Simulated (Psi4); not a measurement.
**SnHCl3O (SMILES [OH][Sn]([Cl])([Cl])[Cl]): HF/STO-3G**

What is the vertical ionisation energy of SnHCl3O at HF/STO-3G? 

Program for the calculation: Psi4 1.11.

1 further run of the same task is left out (it didn't finish).

## 1. The molecule

SnHCl3O: 6 atoms, total charge 0, spin state singlet. As SMILES, `[OH][Sn]([Cl])([Cl])[Cl]`. The shape is that of a PBE0-D4/def2-TZVP optimisation.

Bond lengths: O1–Sn2 1.932 Å, Sn2–Cl3 2.281 Å, Sn2–Cl4 2.296 Å, Sn2–Cl5 2.296 Å, O1–H6 0.962 Å. Angles: O1–Sn2–Cl3 106.3°, O1–Sn2–Cl4 110.7°, O1–Sn2–Cl5 110.6°, Cl3–Sn2–Cl4 110.5°, Cl3–Sn2–Cl5 110.6°, Cl4–Sn2–Cl5 108.2°, Sn2–O1–H6 113.2°.

## 2. Energy and gradient at HF/STO-3G

cl3hosn.xyz

```xyz
6
Cl3HOSn
O     -0.674300     0.477500     1.363600
Sn     0.251900    -0.201000    -0.189900
Cl     1.931200    -1.529700     0.595300
Cl    -1.175400    -1.411300    -1.519500
Cl     1.105000     1.525900    -1.439200
H     -1.396100     1.074500     1.143600
```

run.py

```python
import psi4

psi4.set_memory(1600000000)
psi4.set_num_threads(1)
psi4.set_output_file('psi4.out', False)

with open('cl3hosn.xyz') as f:
    atoms = ''.join(f.readlines()[2:])
geom = psi4.geometry('0 1\n' + atoms + 'symmetry c1')

options = {'puream': True, 'e_convergence': 1e-09, 'd_convergence': 1e-08, 'scf_type': 'pk'}
psi4.set_options(options)

e, wfn = psi4.gradient("scf/STO-3G", return_wfn=True)
psi4.oeprop(wfn, "QUADRUPOLE", "WIBERG_LOWDIN_INDICES", "MULLIKEN_CHARGES", title="SCF")
print('gradient / Eh bohr^-1')
print(e.np.round(6))
print(f'energy = {wfn.energy():.10f} Eh')
```

Command:

```
python run.py
```

psi4.out, cut to the lines that bear on the results:

```text
[...]
  Running in c1 symmetry.
[...]
  Nuclear repulsion =  905.880666093723335
[...]
  Multiplicity = 1
[...]
  Nalpha       = 55
  Nbeta        = 55
[...]
    Number of basis functions: 60
[...]
   @RHF iter   1: -7401.61573603252600   -3.45320e+00   6.07839e-03 DIIS/ADIIS
[...]
   @RHF iter   9: -7401.69916971795737   -2.63753e-11   8.44352e-09 DIIS
[...]
    Orbital Energies [Eh]
    ---------------------
    Doubly Occupied:
       1A   -1030.075147     2A   -153.704499     3A   -145.534332
       4A   -145.534304     5A   -145.534113     6A   -103.670244
       7A   -103.663959     8A   -103.663842     9A    -29.778803
      10A    -26.761184    11A    -26.761171    12A    -26.760236
      13A    -20.241041    14A    -18.363688    15A    -18.363662
      16A    -18.363015    17A    -18.362989    18A    -18.362494
      19A    -10.362771    20A    -10.357552    21A    -10.357299
      22A     -7.806238    23A     -7.801206    24A     -7.801137
      25A     -7.800878    26A     -7.800610    27A     -7.795929
      28A     -7.795871    29A     -7.795761    30A     -7.795734
      31A     -4.985279    32A     -3.739162    33A     -3.738582
      34A     -3.734632    35A     -1.284489    36A     -1.092391
[...]
  @RHF Final Energy: -7401.69916971795737
   => Energetics <=
    Nuclear Repulsion Energy =            905.8806660937233346
    One-Electron Energy =              -12042.9537961155983794
    Two-Electron Energy =                3735.3739603039184658
    Total Energy =                      -7401.6991697179573748
[...]
  -Total Gradient:
     Atom            X                  Y                   Z
    ------   -----------------  -----------------  -----------------
       1       -0.030814630302     0.024920393596     0.002525658457
       2        0.014548666111    -0.011025310992    -0.013922984632
       3       -0.003427049558     0.002662719409    -0.000494216282
       4       -0.000515229974     0.000557998612     0.000615647509
       5       -0.000714798393     0.000368515038     0.000618941500
       6        0.020923041979    -0.017484315630     0.010656953552
[...]
 Multipole Moments:
 ------------------------------------------------------------------------------------
     Multipole            Electronic (a.u.)      Nuclear  (a.u.)        Total (a.u.)
 ------------------------------------------------------------------------------------
 L = 1.  Multiply by 2.5417464519 to convert [e a0] to [Debye]
 Dipole X            :          0.0075077           -0.6716729           -0.6641653
 Dipole Y            :         -0.0355405            0.5566190            0.5210786
 Dipole Z            :          0.6189512           -0.2138876            0.4050635
 Magnitude           :                                                    0.9363305
 L = 2.  Multiply by 1.3450342976 to convert [e a0^2] to [Debye ang]
 Quadrupole XX       :       -421.3905215          370.1928218          -51.1976996
 Quadrupole XY       :        -38.1857458           35.6301808           -2.5555650
[...]
  Mulliken Charges: (a.u.)
   Center  Symbol    Alpha    Beta     Spin     Total
       1     O     4.23002  4.23002  0.00000 -0.46004
       2    SN    24.25670 24.25670  0.00000  1.48660
       3    CL     8.69745  8.69745  0.00000 -0.39490
       4    CL     8.70353  8.70353  0.00000 -0.40705
       5    CL     8.70361  8.70361  0.00000 -0.40722
       6     H     0.40869  0.40869  0.00000  0.18261
   Total alpha = 55.00000, Total beta = 55.00000, Total charge = -0.00000
  Wiberg Bond Indices using Orthogonal Lowdin Orbitals:
[...]
```

Standard output:

```text
gradient / Eh bohr^-1
[[-0.030815  0.02492   0.002526]
 [ 0.014549 -0.011025 -0.013923]
 [-0.003427  0.002663 -0.000494]
 [-0.000515  0.000558  0.000616]
 [-0.000715  0.000369  0.000619]
 [ 0.020923 -0.017484  0.010657]]
energy = -7401.6991697180 Eh
```

Run time: 3.3 s. Hardware: 1 thread of Intel Xeon 6975P-C (Granite Rapids), shared host; peak memory 0.2 GiB.

## 3. The doublet cation: the energy at UHF/STO-3G

input.json

```json
{
  "schema_name": "qcschema_input",
  "schema_version": 1,
  "molecule": {
    "schema_name": "qcschema_molecule",
    "schema_version": 2,
    "symbols": ["O", "Sn", "Cl", "Cl", "Cl", "H"],
    "geometry": [-1.27424233, 0.90234422, 2.57683054, 0.47602201, -0.37983495, -0.35885899, 3.64943909, -2.89071405, 1.12495396, -2.22118409, -2.66697048, -2.87143885, 2.08814737, 2.88353309, -2.71969384, -2.63824664, 2.03051072, 2.1610908],
    "molecular_charge": 1,
    "molecular_multiplicity": 2,
    "fix_symmetry": "c1",
    "fix_com": true,
    "fix_orientation": true
  },
  "driver": "energy",
  "model": {
    "method": "scf",
    "basis": "STO-3G"
  },
  "keywords": {
    "reference": "uhf",
    "puream": true,
    "e_convergence": 1e-09,
    "d_convergence": 1e-08,
    "scf_type": "pk",
    "maxiter": 100,
    "scf_properties": ["QUADRUPOLE", "MAYER_INDICES", "DIPOLE"]
  }
}
```

Command:

```
psi4 --qcschema input.json -n 1 --memory 1600MB
```

stdout, cut to the lines that bear on the results:

```text
[...]
  Running in c1 symmetry.
[...]
  Nuclear repulsion =  905.880666615347536
[...]
  Multiplicity = 2
[...]
  Nalpha       = 55
  Nbeta        = 54
[...]
    Number of basis functions: 60
[...]
   @UHF iter   1: -7401.23407668083109   -3.07154e+00   8.42584e-03 DIIS/ADIIS
[...]
   @UHF iter  15: -7401.41213341211642   -6.45741e-11   7.40439e-09 DIIS
[...]
   @S^2 Observed:                7.551521142E-01
[...]
  @UHF Final Energy: -7401.41213341211642
   => Energetics <=
    Nuclear Repulsion Energy =            905.8806666153475362
    One-Electron Energy =              -12016.1601642160421761
    Two-Electron Energy =                3708.8673641885784491
    Total Energy =                      -7401.4121334121173277
  UHF NO Occupations:
  HONO-2 :   53  A 1.9991226
  HONO-1 :   54  A 1.9986162
[...]
 Multipole Moments:
 ------------------------------------------------------------------------------------
     Multipole            Electronic (a.u.)      Nuclear  (a.u.)        Total (a.u.)
 ------------------------------------------------------------------------------------
 L = 1.  Multiply by 2.5417464519 to convert [e a0] to [Debye]
 Dipole X            :        -72.1898575           70.7477555           -1.4421020
 Dipole Y            :         56.2874991          -55.2030575            1.0844416
 Dipole Z            :         72.6032918          -71.0922528            1.5110390
 Magnitude           :                                                    2.3534891
 L = 2.  Multiply by 1.3450342976 to convert [e a0^2] to [Debye ang]
 Quadrupole XX       :       -462.2944751          415.6909470          -46.6035281
 Quadrupole XY       :         -2.7165311            0.1291034           -2.5874277
[...]
```

The result, in JSON:

```text
{
 "driver": "energy",
 "model": {
  "method": "scf",
  "basis": "STO-3G"
 },
 "success": true,
 "return_result": -7401.412133412116,
 "properties": {
  "calcinfo_nbasis": 60,
  "calcinfo_nmo": 60,
  "calcinfo_nalpha": 55,
  "calcinfo_nbeta": 54,
  "calcinfo_natom": 6,
  "nuclear_repulsion_energy": 905.8806666153475,
  "return_energy": -7401.412133412116,
  "scf_one_electron_energy": -12016.160164216042,
  "scf_two_electron_energy": 3708.8673641885784,
  "scf_dipole_moment": [-1.4421020305674972, 1.084441630550522, 1.5110390167343297],
  "scf_total_energy": -7401.412133412116,
  "scf_iterations": 15
 }
}
```

Run time: 1.6 s. Hardware: 1 thread of Intel Xeon 6975P-C (Granite Rapids), shared host; peak memory 0.2 GiB.

## 4. Outcome

At HF/STO-3G:

| quantity | value |
| --- | --- |
| singlet SnHCl3O: total energy | -7401.69917 Eh |
| singlet SnHCl3O: dipole moment | 2.38 D |
| singlet SnHCl3O: HOMO energy | -10.66 eV |
| singlet SnHCl3O: LUMO energy | 5.17 eV |
| singlet SnHCl3O: HOMO–LUMO gap | 15.83 eV |
| singlet SnHCl3O: largest force on an atom | 2.042 eV/Å |
| doublet cation: total energy | -7401.41213 Eh |
| doublet cation: HOMO energy (highest over α and β) | -16.00 eV |
| doublet cation: LUMO energy (lowest over α and β) | -4.78 eV |
| doublet cation: ⟨S²⟩ | 0.755 |
| vertical ionisation energy (to the doublet cation) | 7.811 eV |

In words: Removing an electron at fixed nuclei costs 7.81 eV (180 kcal/mol). The largest force (singlet SnHCl3O) is 2.04 eV/Å: the shape isn't a stationary point for this species at this level. The negative HOMO energy of the first species, 10.66 eV, lies 2.85 eV above that difference. In a minimal basis such a difference can be off by several eV, whatever the method. Relativity is left out (singlet SnHCl3O) although the molecule holds a heavy atom. Relativity is left out (doublet cation) although the molecule holds a heavy atom.
